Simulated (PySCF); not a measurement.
# RhBr₆ (-3): ligand-field states

What do calculations give for the ligand-field states of RhBr₆ (-3)?

Programs: PySCF 2.14.0, with routines of our own; each step states its level. All values are computed. Atoms count from 0.

## 1. The starting structure

7 atoms, charge -3, states of the metal's open shell are computed; geometry from: model geometry, bond lengths from ionic radii.

## 2. Ligand-field states: state-averaged CASSCF in water

What the job is given:

```
{"job": {"kind": "lf", "basis": {"metal": "x2c-TZVPall", "ligand": "x2c-SVPall"}, "nevpt": true, "solvent": "water"}, "charge": -3, "metal": "Rh", "open_shell": "d6"}
Rh     0.000000     0.000000     0.000000
Br     0.000000     0.000000     2.525000
Br     0.000000     0.000000    -2.525000
Br     2.525000     0.000000     0.000000
Br    -2.525000     0.000000     0.000000
Br     0.000000     2.525000     0.000000
Br    -0.000000    -2.525000     0.000000
```

Level: state-averaged CASSCF of the metal d shell, SC-NEVPT2 on the averaged canonical orbitals, state-interaction spin-orbit coupling.

Started as:

```bash
OMP_NUM_THREADS=1 python lf_run.py task.json out
```

One launch serves the whole session: the jobs run in the order shown.

The log of the run:

```text
basis functions 255, electrons 258, active (6e, 5o)
stage 1: DIIS on the effective Fock matrix, level shift 0.30
cycle   1  E = -20401.7069377445  dE = -2.040e+04  max|g| = 1.629e+00
cycle   2  E = -20404.7169123402  dE = -3.010e+00  max|g| = 1.068e+00
cycle   3  E = -20405.5773855944  dE = -8.605e-01  max|g| = 4.188e-01
cycle   4  E = -20405.5949021169  dE = -1.752e-02  max|g| = 2.260e-01
cycle   5  E = -20405.6387745032  dE = -4.387e-02  max|g| = 1.070e-01
cycle   6  E = -20405.6588675955  dE = -2.009e-02  max|g| = 2.755e-02
cycle   7  E = -20405.6613624510  dE = -2.495e-03  max|g| = 1.082e-02
cycle   8  E = -20405.6619078889  dE = -5.454e-04  max|g| = 5.477e-03
cycle   9  E = -20405.6620765047  dE = -1.686e-04  max|g| = 3.273e-03
cycle  10  E = -20405.6621367543  dE = -6.025e-05  max|g| = 2.182e-03
cycle  11  E = -20405.6621461312  dE = -9.377e-06  max|g| = 1.959e-03
cycle  12  E = -20405.6621620129  dE = -1.588e-05  max|g| = 1.145e-03
cycle  13  E = -20405.6621532787  dE =  8.734e-06  max|g| = 1.949e-03
cycle  14  E = -20405.6621384224  dE =  1.486e-05  max|g| = 2.610e-03
cycle  15  E = -20405.6621159278  dE =  2.249e-05  max|g| = 4.202e-03
cycle  16  E = -20405.6620784854  dE =  3.744e-05  max|g| = 5.508e-03
cycle  17  E = -20405.6620135099  dE =  6.498e-05  max|g| = 7.248e-03
cycle  18  E = -20405.6618985027  dE =  1.150e-04  max|g| = 9.603e-03
cycle  19  E = -20405.6617245541  dE =  1.739e-04  max|g| = 1.237e-02
cycle  20  E = -20405.6614216946  dE =  3.029e-04  max|g| = 1.614e-02
cycle  21  E = -20405.6609196173  dE =  5.021e-04  max|g| = 2.076e-02
stage 2: quasi-Newton rotations from the point of smallest gradient
cycle  23  E = -20405.6621641071  dE = -2.094e-06  max|g| = 2.015e-03
cycle  24  E = -20405.6621686252  dE = -4.518e-06  max|g| = 2.755e-04
cycle  25  E = -20405.6621687150  dE = -8.973e-08  max|g| = 9.244e-05
cycle  26  E = -20405.6621687234  dE = -8.426e-09  max|g| = 1.626e-05
cycle  27  E = -20405.6621687238  dE = -4.075e-10  max|g| = 4.994e-06
converged average energy = -20405.6621687238

 mult deg   label        CASSCF/cm-1   NEVPT2/cm-1
   1   1   1A1g                0.0           0.0
   3   3   3T1g             6423.9       21630.1
   3   3   3T2g            10464.5       25763.4
   1   3   1T1g            11608.6       26433.6
   1   3   1T2g            19038.3       34078.1
   5   3   5T2g             8652.5       35317.6
   3   3   3T1g            20686.7       45207.8
   3   3   3T2g            21721.4       46205.8
   3   3   3T2g            26095.2       48987.7
   3   3   3T1g            25353.0       50277.9
   3   2   3Eg             25840.1       50755.4
   1   3   1T2g            28018.1       51360.9
   1   2   1Eg             28455.8       52660.1
   1   1   1A1g            29720.1       53860.1
   1   3   1T2g            33914.7       56066.1
   1   3   1T1g            33451.9       57124.7
   1   1   1A2g            34137.4       57474.3
   3   3   3T1g            36006.4       57602.5
   5   2   5Eg             25669.8       58199.1
   3   1   3A2g            35952.4       62042.7
   1   2   1Eg             41564.5       63989.4
   1   3   1T2g            43253.4       66577.9
   3   2   3Eg             38809.8       68474.1
   3   3   3T1g            42779.7       72152.2
   1   2   1Eg             47114.4       72421.6
   3   3   3T2g            43312.8       73206.8
   3   1   3A1g            43793.8       73689.0
   3   2   3Eg             46121.5       74719.4
   1   3   1T2g            50499.0       76238.4
   3   1   3A2g            52164.6       76416.7
   1   1   1A1g            49870.1       76841.5
   1   1   1A2g            49542.1       77600.7
   1   3   1T1g            51817.7       79142.5
   1   2   1Eg             63630.6       81418.7
   3   3   3T2g            58762.9       83845.1
   1   1   1A1g            64914.4       83932.3
   3   3   3T1g            58911.1       84974.9
   1   3   1T1g            64797.9       88489.6
   1   3   1T2g            63530.9       90576.0
   3   3   3T1g            68126.2       96638.1
   1   3   1T2g            83377.8      105195.7
   1   2   1Eg             78213.2      105500.3
   1   1   1A1g            99756.7      115648.3

spin-orbit levels / cm-1
      0.00  x1  1A1g 0.99
  21033.68  x2  3T1g 0.94 3T2g 0.05
  21150.25  x3  3T1g 0.98
  21909.64  x3  3T1g 0.93 3T2g 0.04
  22543.69  x1  3T1g 0.98
  24934.89  x3  3T2g 0.69 1T1g 0.24 3T1g 0.06
  25617.17  x2  3T2g 0.94 3T1g 0.05
  26324.33  x3  3T2g 0.98
  26713.50  x1  3T2g 1.00
  27137.85  x3  1T1g 0.74 3T2g 0.26
  34151.02  x3  1T2g 0.98
  34450.26  x3  5T2g 0.99
  35181.24  x3  5T2g 0.99
  35185.37  x2  5T2g 0.99
  36102.77  x3  5T2g 0.99
  36113.64  x3  5T2g 0.99
  36127.26  x1  5T2g 0.98
  44700.00  x2  3T1g 0.77 3T2g 0.20
  45106.14  x3  3T1g 0.88 3T2g 0.12
  45218.89  x3  3T1g 0.85 3T2g 0.13
  45322.13  x1  3T1g 0.97
  46242.08  x1  3T2g 0.96 3T2g 0.04
  46285.49  x3  3T2g 0.84 3T1g 0.11
  46459.16  x3  3T2g 0.85 3T1g 0.13
  46628.78  x2  3T2g 0.77 3T1g 0.21
  48751.24  x2  3T2g 0.83 3T1g 0.11
```

It took 67 s on 1 thread of AMD EPYC 9R45, shared host; peak memory 0.96 GiB.

Warnings kept with the result: strongly covalent, metal-shell active space is small for this complex.

In short:

```
             quantity     value
spin-orbit constant ζ  944 cm⁻¹
```

Powder susceptibility:

```
T (K)  χT (cm³ K/mol)  μ(eff)
    2           0.000    0.03
    5           0.000    0.05
   10           0.001    0.07
   20           0.001    0.10
   30           0.002    0.13
   50           0.003    0.16
   75           0.005    0.20
  100           0.007    0.23
  150           0.010    0.28
  200           0.013    0.33
  250           0.017    0.36
  300           0.020    0.40
```

## 3. Ligand-field states: state-averaged CASSCF (axial bond length × 0.9) in water

What the job is given:

```
{"job": {"kind": "lf", "basis": {"metal": "x2c-TZVPall", "ligand": "x2c-SVPall"}, "nevpt": true, "solvent": "water", "reuse": true}, "charge": -3, "metal": "Rh", "open_shell": "d6"}
Rh     0.000000     0.000000     0.000000
Br     0.000000     0.000000     2.272500
Br     0.000000     0.000000    -2.272500
Br     2.525000     0.000000     0.000000
Br    -2.525000     0.000000     0.000000
Br     0.000000     2.525000     0.000000
Br    -0.000000    -2.525000     0.000000
```

Method: state-averaged CASSCF of the metal d shell, SC-NEVPT2 on the averaged canonical orbitals, state-interaction spin-orbit coupling.

The log of the run:

```text
basis functions 255, electrons 258, active (6e, 5o)
start from the orbitals of the previous structure
stage 1: DIIS on the effective Fock matrix, level shift 0.30
cycle   1  E = -20400.7826045438  dE = -2.040e+04  max|g| = 7.462e+00
cycle   2  E = -20404.7363829385  dE = -3.954e+00  max|g| = 4.393e-01
cycle   3  E = -20405.0712669116  dE = -3.349e-01  max|g| = 6.238e-01
cycle   4  E = -20405.5371333651  dE = -4.659e-01  max|g| = 1.475e-01
cycle   5  E = -20405.5801043753  dE = -4.297e-02  max|g| = 3.844e-02
cycle   6  E = -20405.5839342437  dE = -3.830e-03  max|g| = 2.120e-02
cycle   7  E = -20405.5846769549  dE = -7.427e-04  max|g| = 1.130e-02
cycle   8  E = -20405.5850301242  dE = -3.532e-04  max|g| = 7.199e-03
cycle   9  E = -20405.5850519709  dE = -2.185e-05  max|g| = 7.353e-03
cycle  10  E = -20405.5851233412  dE = -7.137e-05  max|g| = 4.297e-03
cycle  11  E = -20405.5851565479  dE = -3.321e-05  max|g| = 1.545e-03
cycle  12  E = -20405.5851631483  dE = -6.600e-06  max|g| = 8.701e-04
cycle  13  E = -20405.5851640183  dE = -8.701e-07  max|g| = 5.369e-04
cycle  14  E = -20405.5851646401  dE = -6.218e-07  max|g| = 4.297e-04
cycle  15  E = -20405.5851648786  dE = -2.384e-07  max|g| = 2.898e-04
cycle  16  E = -20405.5851649595  dE = -8.099e-08  max|g| = 2.637e-04
cycle  17  E = -20405.5851650174  dE = -5.783e-08  max|g| = 2.326e-04
cycle  18  E = -20405.5851650492  dE = -3.187e-08  max|g| = 1.874e-04
cycle  19  E = -20405.5851650765  dE = -2.731e-08  max|g| = 1.262e-04
cycle  20  E = -20405.5851650791  dE = -2.547e-09  max|g| = 1.118e-04
cycle  21  E = -20405.5851650743  dE =  4.744e-09  max|g| = 9.582e-05
cycle  22  E = -20405.5851650428  dE =  3.150e-08  max|g| = 1.133e-04
cycle  23  E = -20405.5851648660  dE =  1.769e-07  max|g| = 2.298e-04
cycle  24  E = -20405.5851641161  dE =  7.499e-07  max|g| = 4.690e-04
cycle  25  E = -20405.5851609608  dE =  3.155e-06  max|g| = 9.608e-04
cycle  26  E = -20405.5851475133  dE =  1.345e-05  max|g| = 1.983e-03
stage 2: quasi-Newton rotations from the point of smallest gradient
cycle  28  E = -20405.5851650860  dE = -1.170e-08  max|g| = 1.099e-04
cycle  29  E = -20405.5851651055  dE = -1.949e-08  max|g| = 2.746e-05
cycle  30  E = -20405.5851651066  dE = -1.040e-09  max|g| = 5.621e-06
converged average energy = -20405.5851651066

 mult deg   label        CASSCF/cm-1   NEVPT2/cm-1
   1   1   1A1g                0.0           0.0
   3   2   3Eg              8792.8       19125.8
   3   1   3A2g             6531.1       20469.0
   1   2   1Eg             15216.4       25321.4
   1   1   1A2g            11736.8       25441.5
   3   2   3Eg             16376.5       27672.3
   1   2   1Eg             22703.3       33031.2
   3   1   3B2g            19645.9       33509.7
   5   1   5B2g            16493.8       36442.0
   5   2   5Eg             16991.3       39564.6
   1   1   1B2g            27836.9       41475.7
   3   2   3Eg             22421.1       42344.9
   3   1   3B2g            28545.7       46451.9
   3   1   3A2g            29602.6       46805.0
   3   1   3A2g            32408.9       49798.3
   3   1   3B2g            33638.4       50328.5
   3   1   3A1g            32023.0       50408.6
   3   2   3Eg             30137.8       50437.5
   1   1   1A1g            28941.9       50488.5
   1   2   1Eg             31455.9       51039.8
   1   1   1B2g            36083.9       51769.8
   3   2   3Eg             31672.3       52057.0
   1   1   1B1g            37026.0       53323.5
   3   2   3Eg             34336.2       53654.0
   3   1   3B1g            34037.3       54395.7
   1   1   1A1g            37329.1       54746.3
   1   1   1B2g            39402.3       54989.4
   1   2   1Eg             37202.2       55857.7
   3   1   3A2g            40272.8       56400.8
   1   1   1A2g            40362.2       57206.8
   1   1   1B1g            40853.5       58127.5
   5   1   5B1g            32689.7       59413.9
   1   2   1Eg             42376.9       60827.2
   1   1   1A1g            47275.0       64429.7
   3   1   3B1g            43133.3       64794.9
   1   1   1B2g            49162.6       65091.1
   5   1   5A1g            41062.6       67354.7
   3   2   3Eg             49458.4       67680.5
   1   1   1B1g            48455.6       67932.4
   3   1   3B1g            45336.2       68539.2
   1   1   1B1g            53528.8       72662.4
   3   1   3A2g            48577.1       72810.0
   3   1   3A1g            49417.6       73580.8
   3   2   3Eg             50705.8       74240.8
   1   1   1A1g            56552.9       74548.9
   3   1   3B1g            54659.6       76310.0
   1   2   1Eg             58141.7       76653.1
   1   2   1Eg             54705.1       76718.2
   3   1   3A1g            54273.5       77592.5
   3   2   3Eg             55745.6       78058.8
   3   1   3B2g            54672.2       78079.5
   1   1   1A1g            65243.7       78952.3
   1   1   1A2g            57882.3       79635.3
   1   1   1B1g            59590.7       80104.3
   3   1   3A1g            59290.4       82108.2
   3   1   3B1g            61840.9       82225.9
   3   2   3Eg             63990.5       82899.8
   1   1   1B2g            61910.1       83503.5
   1   2   1Eg             63901.4       83511.6
   1   1   1A1g            63106.8       84718.9

spin-orbit levels / cm-1
      0.00  x1  1A1g 0.99
  18122.89  x1  3Eg 0.86 3A2g 0.13
  18311.12  x1  3Eg 0.97
  18867.02  x2  3Eg 0.83 3A2g 0.15
  19891.06  x1  3Eg 0.99
  19904.40  x1  3Eg 0.99
  20783.95  x2  3A2g 0.83 3Eg 0.16
  20903.62  x1  3A2g 0.86 3Eg 0.12
  25349.25  x2  1Eg 0.93 3Eg 0.04
  25619.03  x1  1A2g 0.96
  26974.36  x1  3Eg 0.97
  27077.57  x1  3Eg 0.99
  27619.77  x2  3Eg 0.92 1Eg 0.04
  28381.83  x1  3Eg 0.99
  28426.54  x1  3Eg 0.97
  32999.73  x2  1Eg 0.73 3B2g 0.23 3Eg 0.03
  33653.36  x1  3B2g 0.97
  33804.82  x2  3B2g 0.74 1Eg 0.24
  36326.50  x1  5B2g 0.93 5Eg 0.06
  36374.43  x2  5B2g 0.94 5Eg 0.05
  36530.33  x2  5B2g 0.98
  39092.08  x2  5Eg 0.95
  39409.73  x1  5Eg 0.98
  39515.63  x1  5Eg 0.93 5B2g 0.06
  39796.14  x2  5Eg 0.96
  40087.41  x1  5Eg 0.97
  40093.55  x1  5Eg 0.97
  40355.97  x2  5Eg 0.99
  41473.69  x1  1B2g 0.96
  41779.09  x1  3Eg 0.96
```

Wall time 66 s (1 thread of AMD EPYC 9R45, shared host); peak memory 0.92 GiB.

Warnings kept with the result: an active orbital is not mainly the metal shell.

An active orbital is only 61 % metal, under the run's own bar for a metal shell, so levels, ζ, ground spin and magnetism of this run may not be those of the metal's shell and are not read here.

## 4. Ligand-field states: state-averaged CASSCF (axial bond length × 0.95) in water

Settings changed since step 3:

```diff
@@ -2,4 +2,4 @@
 Rh     0.000000     0.000000     0.000000
-Br     0.000000     0.000000     2.272500
-Br     0.000000     0.000000    -2.272500
+Br     0.000000     0.000000     2.398700
+Br     0.000000     0.000000    -2.398700
 Br     2.525000     0.000000     0.000000
```

Method: state-averaged CASSCF of the metal d shell, SC-NEVPT2 on the averaged canonical orbitals, state-interaction spin-orbit coupling.

The log of the run:

```text
basis functions 255, electrons 258, active (6e, 5o)
start from the orbitals of the previous structure
stage 1: DIIS on the effective Fock matrix, level shift 0.30
cycle   1  E = -20403.6565532871  dE = -2.040e+04  max|g| = 6.973e+00
cycle   2  E = -20405.5717415978  dE = -1.915e+00  max|g| = 3.483e-01
cycle   3  E = -20405.6221467576  dE = -5.041e-02  max|g| = 8.051e-02
cycle   4  E = -20405.6208983019  dE =  1.248e-03  max|g| = 7.902e-02
cycle   5  E = -20405.6279110088  dE = -7.013e-03  max|g| = 4.115e-02
cycle   6  E = -20405.6323339924  dE = -4.423e-03  max|g| = 1.459e-02
cycle   7  E = -20405.6322500341  dE =  8.396e-05  max|g| = 2.310e-02
cycle   8  E = -20405.6326647964  dE = -4.148e-04  max|g| = 1.434e-02
cycle   9  E = -20405.6327891923  dE = -1.244e-04  max|g| = 8.259e-03
cycle  10  E = -20405.6328210866  dE = -3.189e-05  max|g| = 6.019e-03
cycle  11  E = -20405.6328424128  dE = -2.133e-05  max|g| = 5.506e-03
cycle  12  E = -20405.6328775117  dE = -3.510e-05  max|g| = 4.186e-03
cycle  13  E = -20405.6328552554  dE =  2.226e-05  max|g| = 4.611e-03
cycle  14  E = -20405.6327747657  dE =  8.049e-05  max|g| = 5.194e-03
cycle  15  E = -20405.6323144749  dE =  4.603e-04  max|g| = 8.374e-03
cycle  16  E = -20405.6298202233  dE =  2.494e-03  max|g| = 2.255e-02
cycle  17  E = -20405.6168541474  dE =  1.297e-02  max|g| = 5.996e-02
cycle  18  E = -20405.5652832968  dE =  5.157e-02  max|g| = 1.380e-01
stage 2: quasi-Newton rotations from the point of smallest gradient
cycle  21  E = -20405.6329088798  dE = -3.137e-05  max|g| = 2.298e-03
cycle  22  E = -20405.6329309123  dE = -2.203e-05  max|g| = 7.583e-04
cycle  23  E = -20405.6329321354  dE = -1.223e-06  max|g| = 2.734e-04
cycle  24  E = -20405.6329322691  dE = -1.338e-07  max|g| = 7.183e-05
cycle  25  E = -20405.6329322802  dE = -1.101e-08  max|g| = 1.957e-05
cycle  26  E = -20405.6329322811  dE = -9.677e-10  max|g| = 8.576e-06
converged average energy = -20405.6329322811

 mult deg   label        CASSCF/cm-1   NEVPT2/cm-1
   1   1   1A1g                0.0           0.0
   3   1   3A2g             6332.3       21148.1
   3   2   3Eg              8332.6       21882.6
   1   1   1A2g            11544.2       26031.2
   3   2   3Eg             12495.8       26377.5
   1   2   1Eg             13926.7       27288.7
   3   1   3B2g            14698.5       29794.6
   1   2   1Eg             20298.8       33377.2
   5   1   5B2g            12345.4       36842.1
   5   2   5Eg             12534.6       37961.4
   1   1   1B2g            23150.7       38076.5
   3   2   3Eg             21937.7       44917.9
   3   1   3B2g            24977.3       47319.5
   3   1   3A2g            26193.3       48802.5
   3   2   3Eg             25723.0       48965.6
   3   1   3B2g            29736.5       50653.5
   3   2   3Eg             28306.0       51462.2
   3   1   3A2g            29156.4       51643.9
   3   1   3A1g            28914.6       51728.5
   1   1   1A1g            28611.6       52014.2
   3   2   3Eg             29906.1       52178.5
   1   2   1Eg             30270.2       52868.7
   1   1   1B2g            32298.1       52880.2
   3   1   3B1g            29704.1       53418.7
   1   1   1A1g            33575.4       55614.6
   3   1   3A2g            36613.1       55728.7
   1   1   1B1g            33901.7       56156.8
   1   2   1Eg             35030.7       56249.4
   1   1   1B1g            37261.4       58302.0
   1   1   1A2g            36887.8       58315.2
   1   1   1B2g            37994.9       58503.9
   1   2   1Eg             37975.7       59601.8
   5   1   5B1g            28996.9       59709.0
   3   2   3Eg             42069.5       62350.5
   5   1   5A1g            33080.0       63660.7
   3   1   3B1g            39610.3       64011.1
   1   1   1B2g            44766.1       64559.1
   1   1   1B1g            44342.8       65184.9
   1   1   1A1g            45167.8       66388.7
   3   1   3B1g            41896.8       69572.4
   1   2   1Eg             48886.5       71681.2
   3   1   3A1g            45458.8       73528.5
   3   1   3A2g            45725.5       73751.3
   1   1   1B1g            50131.6       73784.9
   1   1   1A1g            51814.3       74378.8
   3   2   3Eg             46696.1       74926.1
   3   1   3A1g            47897.1       75494.2
   3   2   3Eg             49373.8       76727.0
   3   1   3B1g            50642.8       77062.4
   3   1   3B2g            49283.5       77180.3
   1   2   1Eg             53810.2       77930.6
   3   1   3A1g            52257.3       79221.9
   3   1   3B1g            56564.4       79876.9
   1   1   1B1g            54501.8       80370.1
   1   1   1A2g            54974.4       80591.3
   1   1   1A1g            55805.6       81037.9
   1   1   1B2g            56148.4       81533.6
   1   1   1A1g            64655.9       81645.0
   1   2   1Eg             57865.1       82658.6
   1   1   1B1g            66599.9       83601.8

spin-orbit levels / cm-1
      0.00  x1  1A1g 0.99
  20406.01  x1  3A2g 0.57 3Eg 0.41
  20769.64  x2  3A2g 0.74 3Eg 0.25
  21294.48  x1  3Eg 0.93 1A2g 0.04
  22139.78  x1  3Eg 0.96 3Eg 0.04
  22140.21  x1  3Eg 0.96 3Eg 0.03
  22289.63  x2  3Eg 0.74 3A2g 0.25
  22314.18  x1  3Eg 0.57 3A2g 0.41
  25860.97  x2  3Eg 0.71 1Eg 0.22 3B2g 0.05
  25963.93  x1  1A2g 0.69 3Eg 0.25 3Eg 0.06
  26084.03  x1  3Eg 0.91 3B2g 0.04 3Eg 0.04
  26251.95  x1  3Eg 0.96 3Eg 0.03
  26840.77  x1  3Eg 0.97
  27165.62  x1  3Eg 0.72 1A2g 0.27
  27701.92  x2  1Eg 0.72 3Eg 0.26
  30053.76  x1  3B2g 0.94 3Eg 0.05
  30065.21  x2  3B2g 0.92 1Eg 0.05
  33493.05  x2  1Eg 0.98
  36445.81  x1  5B2g 0.72 5Eg 0.27
  36508.85  x2  5B2g 0.71 5Eg 0.28
  36868.06  x1  5B2g 0.92 5Eg 0.07
  36868.30  x1  5B2g 0.92 5Eg 0.07
  37622.10  x2  5Eg 0.87 5B2g 0.12
  37813.28  x1  5Eg 0.99
  38123.95  x1  1B2g 0.96
  38229.78  x1  5Eg 0.70 5B2g 0.27
  38358.24  x2  5Eg 0.82 5B2g 0.16
  38557.98  x1  5Eg 0.92 5B2g 0.07
  38563.75  x1  5Eg 0.91 5B2g 0.07
  38746.98  x2  5Eg 0.99
```

It took 61 s on 1 thread of AMD EPYC 9R45, shared host; peak memory 0.91 GiB.

Warnings kept with the result: strongly covalent, metal-shell active space is small for this complex.

From this job:

```
             quantity     value
spin-orbit constant ζ  926 cm⁻¹
```

Powder susceptibility:

```
T (K)  χT (cm³ K/mol)  μ(eff)
    2           0.000    0.03
   20           0.001    0.10
  100           0.006    0.22
  300           0.018    0.38
```

(Part 1 of 2 ends here.)
